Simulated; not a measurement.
# ZnHgO3: what a guessed cell relaxes into, part 3 of 3

Where does this trial cell of ZnHgO3 go when cell and atoms are let free?

DFT PBE, scalar-relativistic, plane waves, PAW. The steps go on from the part before.

## 4. Final relaxation

The end of the coarse run is made exact in the group found at a tolerance of 0.06 Å and reduced to its primitive cell.

Input file input.yaml:

```yaml
crystal:
  lattice:
    - [-2.8029564748, 2.8029564748, 3.8156078807]
    - [2.8029564748, -2.8029564748, 3.8156078807]
    - [2.8029564748, 2.8029564748, -3.8156078807]
  atoms:
    - { symbol: Zn, position: [0.5, 0.5, 0.0] }
    - { symbol: Zn, position: [0.0, 0.0, 0.0] }
    - { symbol: Hg, position: [0.75, 0.25, 0.5] }
    - { symbol: Hg, position: [0.25, 0.75, 0.5] }
    - { symbol: O, position: [0.3333473797, 0.8333473797, 0.1666947595] }
    - { symbol: O, position: [0.8333473797, 0.6666526203, 0.5] }
    - { symbol: O, position: [0.75, 0.75, 0.0] }
    - { symbol: O, position: [0.6666526203, 0.1666526203, 0.8333052405] }
    - { symbol: O, position: [0.1666526203, 0.3333473797, 0.5] }
    - { symbol: O, position: [0.25, 0.25, 0.0] }
basis:
  ecutwfc: 420
kpoints:
  mp_grid: { grid: [10, 10, 10] }
hamiltonian:
  xc: pbe
scf:
  occupations: { method: gaussian, width: 0.1 }
output:
  forces: true
  stress: true
  eigenvalues: true
relax:
  adjacent_minimum: "off"
  f_tol: 0.01
  max_steps: 80
  cell: { stress_tol: 0.05 }
```

On the command line:

```
$ dft run input.yaml --threads 1 --pin off --max-ram 2560MiB --backend cpu --events-out ev --progress --plain --runs-dir out
```

Standard output, cut to the lines that bear on the results:

```text
Warning: RAYON_NUM_THREADS=1 ignored (pool sized by the plan → 1); use --threads N
[...]
Pseudopotentials: kind: paw
Pseudopotential: Zn, paw, valence charge 12, recommended cutoff 420 eV (normal), Zn.paw
Pseudopotential: Hg, paw, valence charge 20, recommended cutoff 420 eV (normal), Hg.paw
Pseudopotential: O, paw, valence charge 6, recommended cutoff 420 eV (normal), O.paw
Functional definition: PBE
[...]
Crystal: 10 atoms, lattice volume = 119.910 Å³
[...]
    - { symbol: O, position: [0.33334737972500006, 0.8333473797250002, 0.16669475944999995] }
    - { symbol: O, position: [0.8333473797250002, 0.6666526202750002, 0.5000000000000001] }
    - { symbol: O, position: [0.7500000000000001, 0.7500000000000001, 0.0] }
    - { symbol: O, position: [0.6666526202750002, 0.16665262027500005, 0.8333052405500001] }
    - { symbol: O, position: [0.16665262027500002, 0.33334737972500006, 0.5000000000000001] }
    - { symbol: O, position: [0.25000000000000006, 0.25000000000000006, 0.0] }
```

Wall time 3 min (1 thread of Arm Neoverse N1, shared host); peak memory 0.76 GiB.

The steps of the relaxation:

| step | E - E(step 1) (eV/cell) | largest force component (eV/Å) | pressure (GPa) | volume (Å³) |
| --- | --- | --- | --- | --- |
| 1 | 0.0000 | 0.0010 | 0.02 | 119.91 |
| 2 | 0.0000 | 0.0010 | 0.02 | 119.91 |

Step 1 is the start. Step 2 repeats the geometry before it on a plane-wave basis chosen anew for that cell, so its energy need not be comparable with the rows above.

Lengths and angles in the start's conventional setting:

|  | before | after | change |
| --- | --- | --- | --- |
| a (Å) | 5.606 | 5.606 | 0.0 % |
| b (Å) | 5.606 | 5.606 | 0.0 % |
| c (Å) | 7.631 | 7.631 | 0.0 % |
| volume (Å³/atom) | 11.99 | 11.99 | 0.0 % |
| shortest distance (Å) | 1.908 | 1.908 | 0.0 % |
| space group (0.01 Å) | I4/mcm | I4/mcm | same |

The run keeps the 16 symmetry operations of the start, so it could not have lowered the symmetry.

## 5. Changing settings: ecutwfc 58.8 Ry, occupations.method tetrahedron, width left out

Input file input.yaml:

```yaml
crystal:
  lattice:
    - [-2.8029564748, 2.8029564748, 3.8156078807]
    - [2.8029564748, -2.8029564748, 3.8156078807]
    - [2.8029564748, 2.8029564748, -3.8156078807]
  atoms:
    - { symbol: Zn, position: [0.5, 0.5, 0.0] }
    - { symbol: Zn, position: [0.0, 0.0, 0.0] }
    - { symbol: Hg, position: [0.75, 0.25, 0.5] }
    - { symbol: Hg, position: [0.25, 0.75, 0.5] }
    - { symbol: O, position: [0.3333473797, 0.8333473797, 0.1666947594] }
    - { symbol: O, position: [0.8333473797, 0.6666526203, 0.5] }
    - { symbol: O, position: [0.75, 0.75, 0.0] }
    - { symbol: O, position: [0.6666526203, 0.1666526203, 0.8333052406] }
    - { symbol: O, position: [0.1666526203, 0.3333473797, 0.5] }
    - { symbol: O, position: [0.25, 0.25, 0.0] }
basis:
  ecutwfc: "58.8 Ry"
kpoints:
  mp_grid: { grid: [10, 10, 10] }
hamiltonian:
  xc: pbe
scf:
  occupations: { method: tetrahedron }
output:
  forces: true
  eigenvalues: true
  stress: true
```

On the command line:

```
$ dft run input.yaml --threads 1 --pin off --max-ram 2560MiB --backend cpu --events-out ev --progress --plain --runs-dir out
```

Standard output, cut to the lines that bear on the results:

```text
Warning: output.forces, output.stress, relax.cell or npt_langevin: where a Kohn–Sham band that disperses or a degenerate level is filled in part under the method tetrahedron, the forces or the stress that this run publishes need not agree with its energy (scf.occupations.method in the [...]
Warning: RAYON_NUM_THREADS=1 ignored (pool sized by the plan → 1); use --threads N
[...]
[... 3 set-up lines as earlier in the session ...]
[...]
  atom   2  Zn    -0.00000000    -0.00000000     0.00000000
  atom   3  Hg     0.00000000    -0.00000000     0.00000000
  atom   4  Hg     0.00000000     0.00000000     0.00000000
  atom   5  O     -0.00644590    -0.00644590     0.00000000
  atom   6  O      0.00644590    -0.00644590    -0.00000000
  atom   7  O      0.00000000    -0.00000000     0.00000000
  atom   8  O      0.00644590     0.00644590     0.00000000
[...]
--- Stress (GPa, compression-positive) ---
       -0.087812       0.000000       0.000000
        0.000000      -0.087812       0.000000
       -0.000000       0.000000      -0.263011
  P = ⅓ Tr σ = -0.1462 GPa (-1.462 kbar)
--- Band table (eV; the first three rows and the last of 102) ---
[...]
```

It took 3.9 min on 1 thread of Arm Neoverse N1, shared host; peak memory 1.3 GiB.

| run | ending | energy change | pressure (GPa) | gap (eV) | force (eV/Å) | cycles | time |
| --- | --- | --- | --- | --- | --- | --- | --- |
| step 4 | converged | 0 | 0.0 | 0.00 | 0.00 | - | 3 min |
| variant | converged | -5.0 meV/atom (σ→0) | -0.1 | 0.00 | 0.01 | 11 | 3.9 min |

Changing the cutoff and smearing moves the energy by -5.0 meV/atom (σ→0 values). More than one kind of setting changed, and this run alone doesn't tell their shares apart.

## 6. What came out

The summary covers parts 1 to 3. Changes of volume or cell count from the first structure of part 1.

```
                                                              quantity                                                                      value
                                symmetry at the end (tolerance 0.05 Å)                                               space group I4/mcm (No. 140)
                                                     conventional cell  a = 5.606 Å, b = 5.606 Å, c = 7.631 Å, α = 90.00°, β = 90.00°, γ = 90.00°
                                                                volume                                                              11.99 Å³/atom
energy over the elements (uncorrected; H, N, O, F and Cl as molecules)                                                              -0.18 eV/atom
                                                       gap on the mesh                                                               none (metal)
```

What this shows: The space group I4/mcm (No. 140) is kept, and the volume per atom grows by 6.3 % from the first guess. It lies below the elements, which doesn't yet make it stable: competing phases were not computed in this session. No finished test with a distortion of lower symmetry is shown, so the end may be a saddle point. Spin-orbit coupling is left out for Hg.
